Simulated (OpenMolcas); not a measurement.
# Nb³⁺ among point charges: CASSCF and CASPT2 levels and susceptibility

How does a field of 6 point charges split the states of Nb³⁺, and what χT follows?

Program: OpenMolcas 26.06. Level of theory: state-averaged CASSCF and CASPT2, spin-orbit coupling by RASSI with atomic mean-field integrals. These are calculated values, not measurements, unless marked.

### 1 The system

| Property | Result |
| --- | --- |
| Species | Nb³⁺ (niobium, Z = 41, 38 electrons) |
| Basis | ANO-RCC-VDZP [6s5p3d1f], 43 functions |
| Scalar Hamiltonian | DKH2, point nucleus |
| Inactive shells | 1s 2s 2p 3s 3p 3d 4s 4p |
| Active space | 2 electrons in 5 orbitals (4d) |
| Some configurations of this space | 4d2 |
| Orbitals | optimised for each spin and parity, averaged over all roots |

Outer shells as boxes (Hund's rule):

4d2
```
4d [↑ ][↑ ][  ][  ][  ]
```

The ion sits among 6 point charges of -1 e arranged as a trigonal prism (D3h), 2.07 Å from the ion, with a polar angle of 58.4° against the regular 49.1°.

Each step is its own input file, run in one work folder so that later steps find the files of earlier ones. Labels, J, g values, rates, χT and fits are worked out afterwards by a script from the matrices that RASSI stores.

### 2 Basis and integrals

Input file a.inp:

```
&GATEWAY
Coord
1

Nb 0.0 0.0 0.0
Basis=ANO-RCC-VDZP
Group=NoSym
NoMove
AngMom=0.0 0.0 0.0
AMFI
XField
6 Angstrom 0
1.763624 0.000000 1.083758 -1.000000
-0.881812 1.527343 1.083758 -1.000000
-0.881812 -1.527343 1.083758 -1.000000
1.763624 0.000000 -1.083758 -1.000000
-0.881812 1.527343 -1.083758 -1.000000
-0.881812 -1.527343 -1.083758 -1.000000
&SEWARD
```

On the command line:

```bash
$ OMP_NUM_THREADS=1 MOLCAS_MEM=1689 MOLCAS_PROJECT=a pymolcas a.inp > a.log
```

Output:

```text
Basis set label: NB.ANO-RCC...6S5P3D1F.

      Electronic valence basis set:
      ------------------
      Associated Effective Charge  41.000000 au
      Associated Actual Charge     41.000000 au
      Nuclear Model: Point charge

      Shell  nPrim  nBasis  Cartesian Spherical Contaminant
         s      21       6        X
         p      18       5        X
         d      13       3                 X
         f       6       1                 X
                  Relativistic Douglas-Kroll-Hess integrals:
                    - DKH order of Hamiltonian: 2
                    - DKH order of Properties : 0
                  Atomic mean-field integrals
```

### 3 CASSCF: triplets, 10 roots

Input file a.inp:

```
&RASSCF
FileOrb=start.orb
Symmetry=1
Spin=3
nActEl=2 0 0
Inactive=18
Ras2=5
CIRoot=10 10 1
SDav=10
CIMx=300
Iter=120 100
PrWF=0.3
OrbListing=Nothing
MaxOrb=0
>>> COPY $Project.JobIph JOB001
```

On the command line:

```bash
$ OMP_NUM_THREADS=1 MOLCAS_MEM=1689 MOLCAS_PROJECT=a pymolcas a.inp > a.log
```

start.orb holds the contracted functions of the basis, ordered by shell, or the orbitals of the step before.

Output:

```text
Wave function specifications:
      -----------------------------

      Number of closed shell electrons          36
      Number of electrons in active shells       2
      Max number of holes in RAS1 space          0
      Max nr of electrons in RAS3 space          0
      Number of inactive orbitals               18
      Number of active orbitals                  5
      Number of secondary orbitals              20
      Spin quantum number                      1.0
      State symmetry                             1
Orbital specifications:
      -----------------------

      Symmetry species                           1
                                                 a
      Frozen orbitals                            0
      Inactive orbitals                         18
      Active orbitals                            5
      RAS1 orbitals                              0
      RAS2 orbitals                              5
      RAS3 orbitals                              0
      Secondary orbitals                        20
      Deleted orbitals                           0
      Number of basis functions                 43
      Number of CSFs                            10
      Number of root(s) required                10
      Iter CI   SX   CI       RASSCF       Energy    max ROT     max BLB   max BLB  Level Ln srch  Step   QN
          iter iter root      energy       change     param      element    value   shift minimum  type update
 Nr of preliminary CI iterations:   1
      Total energies have been shifted. Add                -3000.00 au
        1   1    7    0  -819.70124317    0.00E+00   1.62E-01*  16  29 1 -1.87E-01*  0.40   0.00    SX    NO
        2   1    7    0  -819.79388227   -9.26E-02*  3.51E-02   18  31 1  3.44E-02*  0.46   0.00    SX    NO
        3   1    7    0  -819.79878289   -4.90E-03*  1.44E-02   18  31 1  1.08E-02*  0.46   0.00    SX    NO
        4   1    6    0  -819.79942097   -6.38E-04* -6.68E-03   18  31 1  4.22E-03*  0.46   0.00    SX    NO
        5   1    6    0  -819.79952489   -1.04E-04* -4.84E-03   18  31 1  1.41E-03*  0.47   1.74    LS   YES
        6   1    6    0  -819.79954783   -2.29E-05* -1.85E-03   16  29 1 -6.94E-04*  0.47   1.02    QN   YES
        7   1    5    0  -819.79955086   -3.03E-06* -1.96E-03   16  29 1 -3.32E-04*  0.47   2.07    LS   YES
        8   1    5    0  -819.79955196   -1.10E-06*  2.85E-04   13  22 1 -1.72E-04*  0.47   1.01    QN   YES
        9   1    5    0  -819.79955208   -1.22E-07*  1.51E-04   16  26 1  6.11E-05   0.47   1.53    LS   YES
       10   1    4    0  -819.79955210   -1.66E-08*  1.37E-04   11  20 1  7.22E-05   0.47   1.00    QN   YES
       11   1    4    0  -819.79955211   -1.35E-08* -7.79E-05   18  28 1 -1.91E-05   0.47   1.42    QN   YES
       12   1    4    0  -819.79955211   -2.34E-09  -1.22E-05   18  28 1 -8.17E-06   0.47   1.14    QN   YES
      Convergence after 12 iterations
       13   1    4    0  -819.79955211   -1.32E-10  -1.22E-05   13  22 1 -1.77E-06   0.47   1.14    QN   YES
      Natural orbitals and occupation numbers for root  1
      sym 1:   0.000000   0.000000   1.000000   0.000000   1.000000
      Natural orbitals and occupation numbers for root  2
      sym 1:   1.000000   0.000000   1.000000   0.000000   0.000000
      Natural orbitals and occupation numbers for root  3
      sym 1:   0.178521   0.178521   0.821479   0.000000   0.821479
::    RASSCF root number  1 Total energy:  -3819.83050353
::    RASSCF root number  2 Total energy:  -3819.83050353
::    RASSCF root number  3 Total energy:  -3819.81754971
::    RASSCF root number  4 Total energy:  -3819.81754970
::    RASSCF root number  5 Total energy:  -3819.80455841
::    RASSCF root number  6 Total energy:  -3819.80423776
::    RASSCF root number  7 Total energy:  -3819.80381832
::    RASSCF root number  8 Total energy:  -3819.76568737
::    RASSCF root number  9 Total energy:  -3819.76568736
::    RASSCF root number 10 Total energy:  -3819.75542544
```

### 4 Reference wave functions, singlets, 15 roots

Input file a.inp:

```
&RASSCF
FileOrb=start.orb
Symmetry=1
Spin=1
nActEl=2 0 0
Inactive=18
Ras2=5
CIRoot=15 15 1
SDav=15
CIMx=300
Iter=120 100
PrWF=0.3
OrbListing=Nothing
MaxOrb=0
>>> COPY $Project.JobIph JOB002
```

Output:

```text
Wave function specifications:
      -----------------------------

      Number of closed shell electrons          36
      Number of electrons in active shells       2
      Max number of holes in RAS1 space          0
      Max nr of electrons in RAS3 space          0
      Number of inactive orbitals               18
      Number of active orbitals                  5
      Number of secondary orbitals              20
      Spin quantum number                      0.0
      State symmetry                             1
Orbital specifications:
      -----------------------

      Symmetry species                           1
                                                 a
      Frozen orbitals                            0
      Inactive orbitals                         18
      Active orbitals                            5
      RAS1 orbitals                              0
      RAS2 orbitals                              5
      RAS3 orbitals                              0
      Secondary orbitals                        20
      Deleted orbitals                           0
      Number of basis functions                 43
      Number of CSFs                            15
      Number of root(s) required                15
      Iter CI   SX   CI       RASSCF       Energy    max ROT     max BLB   max BLB  Level Ln srch  Step   QN
          iter iter root      energy       change     param      element    value   shift minimum  type update
 Nr of preliminary CI iterations:   1
      Total energies have been shifted. Add                -3000.00 au
        1   1    6    0  -819.74819768    0.00E+00  -1.04E-02   20  33 1 -4.26E-03*  0.46   0.00    SX    NO
        2   1    6    0  -819.74859805   -4.00E-04*  3.03E-03   18  29 1 -3.47E-03*  0.46   0.00    SX    NO
        3   1    6    0  -819.74865441   -5.64E-05*  1.49E-03   17  30 1 -1.35E-03*  0.46   0.00    SX    NO
        4   1    5    0  -819.74866523   -1.08E-05*  8.44E-04   17  30 1 -5.73E-04*  0.46   0.00    SX    NO
        5   1    5    0  -819.74866767   -2.45E-06*  8.29E-04   18  29 1 -2.41E-04*  0.46   1.99    LS   YES
        6   1    5    0  -819.74866847   -8.02E-07* -2.10E-04   16  31 1  9.43E-05   0.46   1.00    QN   YES
        7   1    5    0  -819.74866855   -7.98E-08* -2.01E-04   16  31 1  4.45E-05   0.46   1.96    LS   YES
        8   1    4    0  -819.74866858   -2.52E-08*  3.66E-05   16  28 1 -1.15E-05   0.46   1.00    QN   YES
        9   1    4    0  -819.74866858   -1.89E-09   5.51E-05   19  24 1  4.64E-06   0.46   2.24    QN   YES
      Convergence after  9 iterations
       10   1    4    0  -819.74866858   -9.71E-10   5.51E-05   16  28 1  2.45E-06   0.46   2.24    QN   YES
      Natural orbitals and occupation numbers for root  1
      sym 1:   0.002081   0.002081   0.148984   1.697870   0.148984
      Natural orbitals and occupation numbers for root  2
      sym 1:   0.894872   0.089777   0.000255   0.089778   0.925318
      Natural orbitals and occupation numbers for root  3
      sym 1:   0.089778   0.000000   0.910232   0.910213   0.089778
::    RASSCF root number  1 Total energy:  -3819.79033575
::    RASSCF root number  2 Total energy:  -3819.78417187
::    RASSCF root number  3 Total energy:  -3819.78417187
::    RASSCF root number  4 Total energy:  -3819.76863937
::    RASSCF root number  5 Total energy:  -3819.76863936
::    RASSCF root number  6 Total energy:  -3819.75303330
::    RASSCF root number  7 Total energy:  -3819.75303329
::    RASSCF root number  8 Total energy:  -3819.74910140
::    RASSCF root number  9 Total energy:  -3819.74063450
::    RASSCF root number 10 Total energy:  -3819.74063450
::    RASSCF root number 11 Total energy:  -3819.73946150
::    RASSCF root number 12 Total energy:  -3819.73946150
::    RASSCF root number 13 Total energy:  -3819.73783695
::    RASSCF root number 14 Total energy:  -3819.73661671
::    RASSCF root number 15 Total energy:  -3819.64425687
```

### 5 State interaction with spin-orbit coupling

Input file a.inp:

```
&RASSI
NrOfJobIphs=2 10 15
1 2 3 4 5 6 7 8 9 10
1 2 3 4 5 6 7 8 9 10 11 12 13 14 15
IphNames
JOB001
JOB002
EJob
SpinOrbit
DIPRint=1.0
SOCoupling=1000.0
Subsets=2
Property=9
'ANGMOM' 1 'ANGMOM' 2 'ANGMOM' 3 'MLTPL  1' 1 'MLTPL  1' 2 'MLTPL  1' 3
'AMFI' 1 'AMFI' 2 'AMFI' 3
SOProperty=3
'ANGMOM' 1 'ANGMOM' 2 'ANGMOM' 3
```

Output:

```text
SPIN-FREE ENERGIES:
  (Shifted by EMIN (a.u.) =      -3819.8305035312)

 SF State       Relative EMIN(au)   Rel lowest level(eV)    D:o, cm**(-1)      L_eff

     1             0.0000000000        0.0000000000              0.0000         3.0
     2             0.0000000022        0.0000000592              0.0005         3.0
     3             0.0129538247        0.3524915268           2843.0359         2.9
     4             0.0129538271        0.3524915915           2843.0364         2.9
     5             0.0259451183        0.7060026353           5694.2953         3.0
     6             0.0262657696        0.7147280021           5764.6701         3.0
     7             0.0266852133        0.7261416462           5856.7274         3.0
    11             0.0401677797        1.0930209682           8815.8086         2.9
    12             0.0463316640        1.2607488033          10168.6249         2.4
    13             0.0463316655        1.2607488466          10168.6252         2.4
    14             0.0618641639        1.6834096579          13577.6146         2.9
    15             0.0618641668        1.6834097386          13577.6152         2.9
     8             0.0648161650        1.7637377016          14225.5039         1.2
     9             0.0648161679        1.7637377804          14225.5046         1.2
    10             0.0750780951        2.0429790439          16477.7372         1.0
    16             0.0774702354        2.1080724989          17002.7514         3.4
    17             0.0774702370        2.1080725405          17002.7517         3.4
    18             0.0814021310        2.2150648265          17865.7027         3.3
    19             0.0898690302        2.4454608921          19723.9723         3.7
    20             0.0898690302        2.4454608921          19723.9723         3.7
    21             0.0910420341        2.4773799552          19981.4169         3.9
    22             0.0910420341        2.4773799552          19981.4169         3.9
    23             0.0926665853        2.5215862447          20337.9646         3.9
    24             0.0938868222        2.5547905814          20605.7757         3.9
    25             0.1862466650        5.0680299394          40876.4182         0.4
     Dipole printing threshold changed to   1.00000000E+00

++ Dipole transition strengths (spin-free states):
   -----------------------------------------------
     for osc. strength at least  1.00000000E+00

  ( Max oscillator strength is only    7.0413304992305884E-005 )
--
Eigenvalues of complex Hamiltonian:
   -----------------------------------
  (Shifted by EMIN (a.u.) =      -3819.8305035312)

 SO State       Relative EMIN(au)   Rel lowest level(eV)    D:o, cm**(-1)     J-value

     1            -0.0036262511        0.0000000000              0.0000         2.3
     2            -0.0036262509        0.0000000040              0.0000         2.3
     3            -0.0011424490        0.0675876960            545.1315         2.3
     4            -0.0011424469        0.0675877530            545.1320         2.3
     5             0.0024798819        0.1661563424           1340.1413         2.4
     6             0.0024825535        0.1662290407           1340.7276         2.4
     7             0.0094083386        0.3546892545           2860.7618         2.4
     8             0.0115192648        0.4121304816           3324.0565         2.9
     9             0.0126514842        0.4429397420           3572.5500         3.0
    10             0.0126514863        0.4429397975           3572.5504         3.0
    11             0.0149258357        0.5048279979           4071.7124         3.1
    12             0.0149258357        0.5048279990           4071.7124         3.1
    13             0.0216631220        0.6881588985           5550.3758         1.8
    14             0.0216631220        0.6881588973           5550.3758         1.8
    15             0.0261793254        0.8110510523           6541.5679         1.9
    16             0.0264957474        0.8196613344           6611.0145         1.9
    17             0.0273305694        0.8423779979           6794.2368         3.4
    18             0.0273305695        0.8423780020           6794.2368         3.4
    19             0.0278749965        0.8571926133           6913.7247         3.7
    20             0.0302880576        0.9228553532           7443.3304         1.6
    21             0.0302880576        0.9228553532           7443.3304         1.6
    22             0.0405784117        1.2028701520           9701.8021         2.9
    23             0.0462025677        1.3559112336          10936.1616         1.6
    24             0.0462025691        1.3559112722          10936.1619         1.6
    25             0.0605118993        1.7452879825          14076.6969         2.4
    26             0.0605119025        1.7452880705          14076.6976         2.4
    27             0.0629183177        1.8107699633          14604.8447         1.0
    28             0.0634430908        1.8250497665          14720.0191         1.2
    29             0.0654036288        1.8783987246          15150.3074         1.9
    30             0.0654036312        1.8783987875          15150.3080         1.9
    31             0.0668342731        1.9173285383          15464.2976         1.2
    32             0.0668342732        1.9173285412          15464.2976         1.2
    33             0.0745235379        2.1265640915          17151.8961         2.2
    34             0.0745235386        2.1265641126          17151.8963         2.2
    35             0.0746557268        2.1301611360          17180.9082         2.0
    36             0.0792651935        2.2555911134          18192.5692         2.7
    37             0.0792651940        2.2555911268          18192.5693         2.7
    38             0.0824642011        2.3426405457          18894.6703         3.1
    39             0.0900790051        2.5498499198          20565.9266         3.2
    40             0.0900790052        2.5498499204          20565.9266         3.2
    41             0.0911808331        2.5798321861          20807.7498         1.5
Weights of the five most important spin-orbit-free states for each spin-orbit state.

 SO State  Total energy (au)           Spin-free states, spin, and weights
 -------------------------------------------------------------------------------------------------------
    1        -0.003626       1 1.0  0.4788    2 1.0  0.4788    3 1.0  0.0387   15 0.0  0.0023    7 1.0  0.0007
    2        -0.003626       1 1.0  0.4788    2 1.0  0.4788    4 1.0  0.0387   14 0.0  0.0023    7 1.0  0.0007
    3        -0.001142       1 1.0  0.9415    3 1.0  0.0205    4 1.0  0.0205    5 1.0  0.0067    6 1.0  0.0066
    4        -0.001142       2 1.0  0.9415    3 1.0  0.0205    4 1.0  0.0205    5 1.0  0.0067    6 1.0  0.0066
    5         0.002480       2 1.0  0.4942    1 1.0  0.4942    5 1.0  0.0110   24 0.0  0.0006    4 1.0  0.0000
    6         0.002483       2 1.0  0.4943    1 1.0  0.4943    6 1.0  0.0107   23 0.0  0.0007    3 1.0  0.0000
    7         0.009408       3 1.0  0.4503    4 1.0  0.4503    7 1.0  0.0792   11 0.0  0.0195   18 0.0  0.0007
    8         0.011519       3 1.0  0.5000    4 1.0  0.5000    9 1.0  0.0000    8 1.0  0.0000    1 1.0  0.0000
    9         0.012651       3 1.0  0.9043    7 1.0  0.0549    2 1.0  0.0197    1 1.0  0.0197   16 0.0  0.0013
   10         0.012651       4 1.0  0.9043    7 1.0  0.0549    2 1.0  0.0197    1 1.0  0.0197   17 0.0  0.0013
   11         0.014926       4 1.0  0.4782    3 1.0  0.4782    2 1.0  0.0391    5 1.0  0.0017    6 1.0  0.0016
   12         0.014926       4 1.0  0.4782    3 1.0  0.4782    1 1.0  0.0391    5 1.0  0.0017    6 1.0  0.0016
```

These steps took 6 s in all on 1 thread, shared host.

Spin-free states, with their symmetry labels:

```tsv
state	degeneracy	E (cm-1)	free-ion L (%)
3E	2	0	F (100)
3E	2	2843	F (94)
3A1	1	5694	F (100)
3A2	1	5765	F (100)
3A2	1	5857	F (100)
1A1	1	8816	D (59)
1E	2	10169	D (85)
1E	2	13578	D (63)
3E	2	14226	P (94)
3A2	1	16478	P (100)
1E	2	17003	G (63)
1A1	1	17866	G (58)
1E	2	19724	G (85)
1E	2	19981	G (100)
1A1	1	20338	G (100)
1A2	1	20606	G (100)
1A1	1	40876	S (97)
```

With spin-orbit coupling:

```
E (cm-1)  Degeneracy  Label  2S+1               g
     0.0           2      E     3                
   545.1           2      E     3  0.00 0.00 3.97
    1340           1     A2     3                
    1341           1     A1     3                
    2861           1     A1     3                
    3324           1     A2     3                
    3573           2      E     3  0.00 0.00 2.00
    4072           2      E     3  0.00 0.00 5.88
    5550           2      E     3  0.00 0.00 1.97
    6542           1     A2     3                
    6611           1     A1     3                
    6794           2      E     3  0.00 0.00 3.88
    6914           1     A1     3                
    7443           2      E     3  0.00 0.00 9.91
    9702           1     A1     1                
   10936           2      E     1  0.00 0.00 3.94
   14077           2      E     1  0.00 0.00 1.99
   14605           1     A1     3                
   14720           1     A2     3                
   15150           2      E     3  0.00 0.00 2.05
   15464           2      E     3  0.00 0.00 5.88
   17152           2      E     3  0.00 0.00 3.40
   17181           1     A1     3                
   18193           2      E     1  0.00 0.00 2.41
```

Labels of spin-orbit levels are those of the rotation subgroup (D3 for D3h). Principal g values are given for doublets only; a zero marks a field direction without first-order Zeeman splitting.

Powder χT (cm³ K/mol): 0.00 at 2 K, 0.00 at 5 K, 0.01 at 10 K, 0.02 at 20 K, 0.04 at 50 K, 0.09 at 100 K, 0.13 at 150 K, 0.18 at 200 K, 0.23 at 250 K, 0.28 at 300 K.

Orbitals of the lowest block (energies include the constant potential of the surroundings):

```tsv
shell	space	energy (hartree)	mean occupation	⟨r²⟩ (bohr²)
1s	inactive	-700.8720	2.000	0.00172
2s	inactive	-100.4530	2.000	0.0292
2p	inactive	-89.4689	6.000	0.0231
3s	inactive	-17.6357	2.000	0.222
3p	inactive	-13.9352	6.000	0.228
3d	inactive	-7.8664	10.000	0.224
4s	inactive	-2.2770	2.000	1.52
4p	inactive	-1.1813	6.000	1.86
4d	RAS2		2.000	3.71
```

(Continued in part 2 of 2.)
